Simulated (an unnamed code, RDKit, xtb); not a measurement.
# C2H8BFSi: ranking a sample of isomers, part 2 of 2

Which of a sample of isomers of C2H8BFSi is the most stable in the gas at 298.15 K, and what are its properties? The sample is small against all isomers, and the most stable one of this formula need not be in it.

xtb, the unnamed code and PySCF; isolated molecules.

## 6. Ranking at PBE-D3(BJ)/def2-SVP

```tsv
label	spin	r2SCAN-D4/def2-SVP (kcal/mol)	PBE-D3(BJ)/def2-SVP, relaxed (kcal/mol)	time
c638b	singlet	0.0	0.0	17 s
c667a	singlet	15.1	11.6	68 s
c148a	singlet	55.9	51.9	39 s
```

c638b: Bond lengths: C1–B3 1.543 Å, C1–Si5 1.900 Å, C2–Si5 1.871 Å, F4–Si5 1.647 Å, B3–H6 1.217 Å, B3–H7 1.220 Å, C1–H8 1.109 Å, C1–H9 1.113 Å, Si5–H10 1.504 Å, C2–H11 1.110 Å, C2–H12 1.108 Å, C2–H13 1.109 Å. Some angles: B3–C1–Si5 108.0°, C1–Si5–C2 112.6°, C1–Si5–F4 108.5°, C2–Si5–F4 108.7°, C1–B3–H6 121.1°, C1–B3–H7 120.4°, B3–C1–H8 115.5°, B3–C1–H9 114.1°, Si5–C1–H8 105.7°, Si5–C1–H9 101.6°.

c667a: Bond lengths: C1–Si5 1.889 Å, C2–Si5 1.889 Å, B3–Si5 2.010 Å, F4–Si5 1.658 Å, B3–H6 1.220 Å, B3–H7 1.217 Å, C1–H8 1.109 Å, C1–H9 1.110 Å, C1–H10 1.108 Å, C2–H11 1.108 Å, C2–H12 1.110 Å, C2–H13 1.109 Å. Some angles: C1–Si5–C2 110.3°, C1–Si5–B3 110.9°, C1–Si5–F4 106.7°, C2–Si5–B3 111.0°, C2–Si5–F4 106.7°, B3–Si5–F4 111.0°, Si5–C1–H8 110.7°, Si5–C1–H9 109.8°, Si5–C1–H10 111.8°, Si5–C2–H11 111.8°.

c148a: Bond lengths: C1–B3 1.515 Å, C1–F4 1.388 Å, C1–Si5 1.993 Å, C2–Si5 1.884 Å, B3–H6 1.214 Å, B3–H7 1.220 Å, C1–H8 1.112 Å, Si5–H9 1.502 Å, Si5–H10 1.508 Å, C2–H11 1.109 Å, C2–H12 1.109 Å, C2–H13 1.108 Å. Some angles: B3–C1–F4 119.4°, B3–C1–Si5 89.7°, F4–C1–Si5 109.4°, C1–Si5–C2 111.1°, C1–B3–H6 121.7°, C1–B3–H7 117.3°, B3–C1–H8 120.6°, F4–C1–H8 110.6°, Si5–C1–H8 102.6°, C1–Si5–H9 103.4°.

## 7. Harmonic analysis of the finalists

The lowest few in one piece go on as finalists. In this search the thermal terms come from GFN2-xTB at its own nearest minimum. The first, c638b:

Contents of start.xyz:

```xyz
13
c638b
C      2.140662    -0.257921    -0.964333
C     -0.817121    -0.470406     0.057608
B      2.435380     0.928391    -0.023368
F     -0.035964     1.272873    -2.072299
Si     0.297619    -0.202983    -1.421131
H      2.879315     1.976606    -0.453335
H      2.170056     0.854072     1.165207
H      2.689749    -0.250885    -1.928089
H      2.219967    -1.255546    -0.477241
H      0.040090    -1.222589    -2.495917
H     -0.614768    -1.456280     0.525063
H     -0.657638     0.312098     0.826158
H     -1.883027    -0.448948    -0.246504
```

Run with:

```bash
$ xtb start.xyz --gfn 2 --ohess tight
```

The log of the run, shortened:

```text
* xtb version 6.7.1
[...]
          :  # basis functions                  34          :
[...]
          :  # electrons                        30          :
[...]
          :  Hamiltonian                  GFN2-xTB          :
[...]
          :  net charge                          0          :
          :  unpaired electrons                  0          :
[...]
   *** convergence criteria satisfied after 14 iterations ***
[...]
   *** GEOMETRY OPTIMIZATION CONVERGED AFTER 10 ITERATIONS ***
[...]
   *** convergence criteria satisfied after 3 iterations ***
[...]
         ::                     SUMMARY                     ::
         :::::::::::::::::::::::::::::::::::::::::::::::::::::
         :: total energy             -16.100342521928 Eh    ::
         :: gradient norm              0.000300826291 Eh/a0 ::
         :: HOMO-LUMO gap              4.421396117456 eV    ::
         ::.................................................::
         :: SCC energy               -16.267689209508 Eh    ::
         :: -> isotropic ES            0.049430608896 Eh    ::
         :: -> anisotropic ES          0.004837412779 Eh    ::
         :: -> anisotropic XC          0.003126873903 Eh    ::
         :: -> dispersion             -0.007153486751 Eh    ::
         :: repulsion energy           0.167346687580 Eh    ::
         :: add. restraining           0.000000000000 Eh    ::
         :: total charge              -0.000000000000 e     ::
         :::::::::::::::::::::::::::::::::::::::::::::::::::::
[...]
        15        2.0000           -0.4031815             -10.9711 (HOMO)
        16                         -0.2406984              -6.5497 (LUMO)
[...]
molecular dipole:
                 x           y           z       tot (Debye)
 q only:       -0.133      -0.761       0.070
   full:       -0.036      -0.853       0.274       2.280
molecular quadrupole (traceless):
[...]
          | TOTAL ENERGY              -16.100342521928 Eh   |
          | TOTAL ENTHALPY            -15.996285687370 Eh   |
          | TOTAL FREE ENERGY         -16.037764470582 Eh   |
          | GRADIENT NORM               0.000300788163 Eh/α |
[...]
```

## 8. Zero-point energy and free-energy terms

As xtb prints them, at 298.15 K, with its own treatment of low modes:

```tsv
label	SMILES	spin	lowest mode (cm⁻¹)	zero-point (kcal/mol)	G − E (kcal/mol)
c638b	BC[Si@@H](C)F	singlet	46	59.5	39.3
c667a	B[Si](C)(C)F	singlet	93	60.2	39.4
c148a	B[C@@H](F)[SiH2]C	singlet	46	57.6	37.5
```

## 9. The final energy

Each finalist gets a single point at CCSD(T)/def2-SVP + MP2/def2-TZVPP - MP2/def2-SVP.

c638b, CCSD(T)/def2-SVP:

Contents of input.yaml:

```yaml
crystal:
  periodic: [false, false, false]
  atoms:
    - {symbol: C, position_ang: [2.140662, -0.257921, -0.964333]}
    - {symbol: C, position_ang: [-0.817121, -0.470406, 0.057608]}
    - {symbol: B, position_ang: [2.435380, 0.928391, -0.023368]}
    - {symbol: F, position_ang: [-0.035964, 1.272873, -2.072299]}
    - {symbol: Si, position_ang: [0.297619, -0.202983, -1.421131]}
    - {symbol: H, position_ang: [2.879315, 1.976606, -0.453335]}
    - {symbol: H, position_ang: [2.170056, 0.854072, 1.165207]}
    - {symbol: H, position_ang: [2.689749, -0.250885, -1.928089]}
    - {symbol: H, position_ang: [2.219967, -1.255546, -0.477241]}
    - {symbol: H, position_ang: [0.040090, -1.222589, -2.495917]}
    - {symbol: H, position_ang: [-0.614768, -1.456280, 0.525063]}
    - {symbol: H, position_ang: [-0.657638, 0.312098, 0.826158]}
    - {symbol: H, position_ang: [-1.883027, -0.448948, -0.246504]}
basis:
  gaussian:
    orbitals: def2-SVP
correlation:
  method: ccsd_t
  frozen_orbitals: {Si: 5, H: 0, B: 1, F: 1, C: 1}
```

Run with:

```bash
$ dft run input.yaml --threads 2 --pin off --max-ram 5220MiB --events-out events.jsonl --progress --plain --runs-dir runs
```

The log of the run, shortened:

```text
Warning: RAYON_NUM_THREADS=2 ignored (pool sized by the plan → 2); use --threads N
Functional definition: HF
  name "HF"
[...]
1146 factors; integrals over basis functions are off by at most 1.2e-3 eV
[...]
mean field -13422.50440454 eV, -493.2679387666 hartree, gradient 8.9e-7 eV, S^2 0.000000; 0 other end points of the search recorded, 0 dependent functions left out
9 core orbitals not correlated: weight in the atoms' cores, before any rotation towards them, 1.000 or more for the frozen orbitals, at most 0.000 for the correlated occupied ones
reference -13422.50440454 eV, -493.2679387666 hartree; 15, 15 occupied and 90, 90 virtual orbitals, 1146 factors
second order -17.83534977 eV of doubles, -0.00000000 eV of singles
cycle   1  -18.87348606 eV  change    -1.0e0 eV  update   9.5e-2
[...]
cycle   9  -19.45811862 eV  change   -7.4e-6 eV  update   2.9e-5
perturbative correction -0.47640996 eV, -0.0175077431 hartree
Total energy: -13442.43893312 eV, -494.0005191797 hartree
```

Wall time 12 s (2 threads of Intel Xeon at 2.70GHz, shared host); peak memory 0.6 GiB.

## 10. c638b at MP2/def2-TZVPP

input.yaml, as its differences from that of step 9:

```diff
@@ -18,5 +18,5 @@
   gaussian:
-    orbitals: def2-SVP
+    orbitals: def2-TZVPP
 correlation:
-  method: ccsd_t
+  method: mp2
   frozen_orbitals: {Si: 5, H: 0, B: 1, F: 1, C: 1}
```

Run with:

```bash
$ dft run input.yaml --threads 2 --pin off --max-ram 5220MiB --events-out events.jsonl --progress --plain --runs-dir runs
```

The log of the run:

```text
Warning: RAYON_NUM_THREADS=2 ignored (pool sized by the plan → 2); use --threads N
[... 2 set-up lines as earlier in the session ...]
  exchange = exact_x
  correlation = 0
1614 factors; integrals over basis functions are off by at most 1.1e-3 eV
mean field evaluation 1: about -13427.7284 eV, gradient 4.1e1 eV
mean field evaluation 2: about -13427.9141 eV, gradient 4.1e1 eV
mean field evaluation 4: about -13431.9597 eV, gradient 4.3e0 eV
mean field evaluation 8: about -13432.0288 eV, gradient 2.6e-1 eV
mean field -13432.02926363 eV, -493.6179708819 hartree, gradient 7.8e-6 eV, S^2 0.000000; 0 other end points of the search recorded, 0 dependent functions left out
9 core orbitals not correlated: weight in the atoms' cores, before any rotation towards them, 1.000 or more for the frozen orbitals, at most 0.000 for the correlated occupied ones
reference -13432.02926363 eV, -493.6179708819 hartree; 15, 15 occupied and 254, 254 virtual orbitals, 1614 factors
second order -22.56058119 eV of doubles, -0.00000000 eV of singles
Total energy: -13454.58984482 eV, -494.4470569484 hartree
```

Wall time 9 s (2 threads of Intel Xeon at 2.70GHz, shared host); peak memory 0.74 GiB.

## 11. c667a at CCSD(T)/def2-SVP

Contents of input.yaml:

```yaml
crystal:
  periodic: [false, false, false]
  atoms:
    - {symbol: C, position_ang: [1.762784, 0.866609, 0.763404]}
    - {symbol: C, position_ang: [-1.227051, 0.360233, 0.112338]}
    - {symbol: B, position_ang: [1.017026, -1.097683, -1.667506]}
    - {symbol: F, position_ang: [0.490678, 1.884408, -1.574186]}
    - {symbol: Si, position_ang: [0.509442, 0.535272, -0.610873]}
    - {symbol: H, position_ang: [1.075194, -2.177195, -1.102898]}
    - {symbol: H, position_ang: [1.276438, -1.084409, -2.856178]}
    - {symbol: H, position_ang: [1.796987, 0.018148, 1.476949]}
    - {symbol: H, position_ang: [1.473806, 1.780527, 1.322688]}
    - {symbol: H, position_ang: [2.783793, 1.020990, 0.360846]}
    - {symbol: H, position_ang: [-1.989408, 0.214156, -0.678757]}
    - {symbol: H, position_ang: [-1.492560, 1.277279, 0.678083]}
    - {symbol: H, position_ang: [-1.278522, -0.503759, 0.805936]}
basis:
  gaussian:
    orbitals: def2-SVP
correlation:
  method: ccsd_t
  frozen_orbitals: {Si: 5, H: 0, B: 1, F: 1, C: 1}
```

Run with:

```bash
$ dft run input.yaml --threads 2 --pin off --max-ram 5220MiB --events-out events.jsonl --progress --plain --runs-dir runs
```

The log of the run, shortened:

```text
Warning: RAYON_NUM_THREADS=2 ignored (pool sized by the plan → 2); use --threads N
[... 2 set-up lines as earlier in the session ...]
[...]
1150 factors; integrals over basis functions are off by at most 1.0e-3 eV
[...]
mean field -13421.99938193 eV, -493.2493795279 hartree, gradient 1.1e-6 eV, S^2 0.000000; 0 other end points of the search recorded, 0 dependent functions left out
9 core orbitals not correlated: weight in the atoms' cores, before any rotation towards them, 1.000 or more for the frozen orbitals, at most 0.000 for the correlated occupied ones
reference -13421.99938193 eV, -493.2493795279 hartree; 15, 15 occupied and 90, 90 virtual orbitals, 1150 factors
second order -17.73781187 eV of doubles, -0.00000000 eV of singles
cycle   1  -18.83936582 eV  change    -1.1e0 eV  update   9.5e-2
[...]
cycle   9  -19.43255042 eV  change   -8.2e-6 eV  update   3.4e-5
perturbative correction -0.46514549 eV, -0.0170937816 hartree
Total energy: -13441.89707784 eV, -493.9806063656 hartree
```

It took 13 s on 2 threads of Intel Xeon at 2.70GHz, shared host; peak memory 0.6 GiB.

## 12. Free energies and the winner

Energies in kcal/mol from c638b; G adds the thermal terms to the CCSD(T)/def2-SVP + MP2/def2-TZVPP - MP2/def2-SVP energy. The columns left of the relaxed level are at the tight-binding geometries.

```tsv
label	SMILES	spin	GFN2-xTB	HF/STO-3G	r2SCAN-D4/def2-SVP	PBE-D3(BJ)/def2-SVP	HF/def2-SVP	MP2/def2-SVP	CCSD(T)/def2-SVP + MP2/def2-TZVPP - MP2/def2-SVP	G	share at equilibrium	T1
c638b	BC[Si@@H](C)F	singlet	0.0	0.0	0.0	0.0	0.0	0.0	0.0	0.0	100.0 %	0.011
c667a	B[Si](C)(C)F	singlet	14.6	8.9	15.1	11.6	11.6	13.9	12.1	12.3	< 0.1 %	0.010
c148a	B[C@@H](F)[SiH2]C	singlet	43.3	27.5	55.9	51.9	63.2	62.2	62.2	60.5	< 0.1 %	0.012
```

Lowest found: c638b, `BC[Si@@H](C)F`, a singlet. Bond lengths: C1–B3 1.543 Å, C1–Si5 1.900 Å, C2–Si5 1.871 Å, F4–Si5 1.647 Å, B3–H6 1.217 Å, B3–H7 1.220 Å, C1–H8 1.109 Å, C1–H9 1.113 Å, Si5–H10 1.504 Å, C2–H11 1.110 Å, C2–H12 1.108 Å, C2–H13 1.109 Å. Some angles: B3–C1–Si5 108.0°, C1–Si5–C2 112.6°, C1–Si5–F4 108.5°, C2–Si5–F4 108.7°, C1–B3–H6 121.1°, C1–B3–H7 120.4°, B3–C1–H8 115.5°, B3–C1–H9 114.1°, Si5–C1–H8 105.7°, Si5–C1–H9 101.6°.

```xyz
13

C     2.1407   -0.2579   -0.9643
C    -0.8171   -0.4704    0.0576
B     2.4354    0.9284   -0.0234
F    -0.0360    1.2729   -2.0723
Si    0.2976   -0.2030   -1.4211
H     2.8793    1.9766   -0.4533
H     2.1701    0.8541    1.1652
H     2.6897   -0.2509   -1.9281
H     2.2200   -1.2555   -0.4772
H     0.0401   -1.2226   -2.4959
H    -0.6148   -1.4563    0.5251
H    -0.6576    0.3121    0.8262
H    -1.8830   -0.4489   -0.2465
```

## 13. Outcome

The summary covers parts 1 to 2.

```
                                 quantity                                                                    value
                   lowest structure found                                                   BC[Si@@H](C)F, singlet
                            next finalist                         B[Si](C)(C)F, singlet, 12.3 kcal/mol higher in G
share at equilibrium, among the finalists                                                                  100.0 %
                                   funnel  12 starts, 10 minima at GFN2-xTB, 6 screening runs, 3 relaxed, 3 ranked
```

The search ends on `BC[Si@@H](C)F`. Among the finalists first place is clear (12.3 kcal/mol); structures outside the list aren't covered. GFN2-xTB, HF/STO-3G, r2SCAN-D4/def2-SVP, PBE-D3(BJ)/def2-SVP, HF/def2-SVP and MP2/def2-SVP already put its bonding pattern lowest among the structures in one piece. The search is not exhaustive (a finite list of starts, one conformer a finalist), so a lower isomer can't be ruled out. Patterns outside the rules of the enumeration were met only by chance.
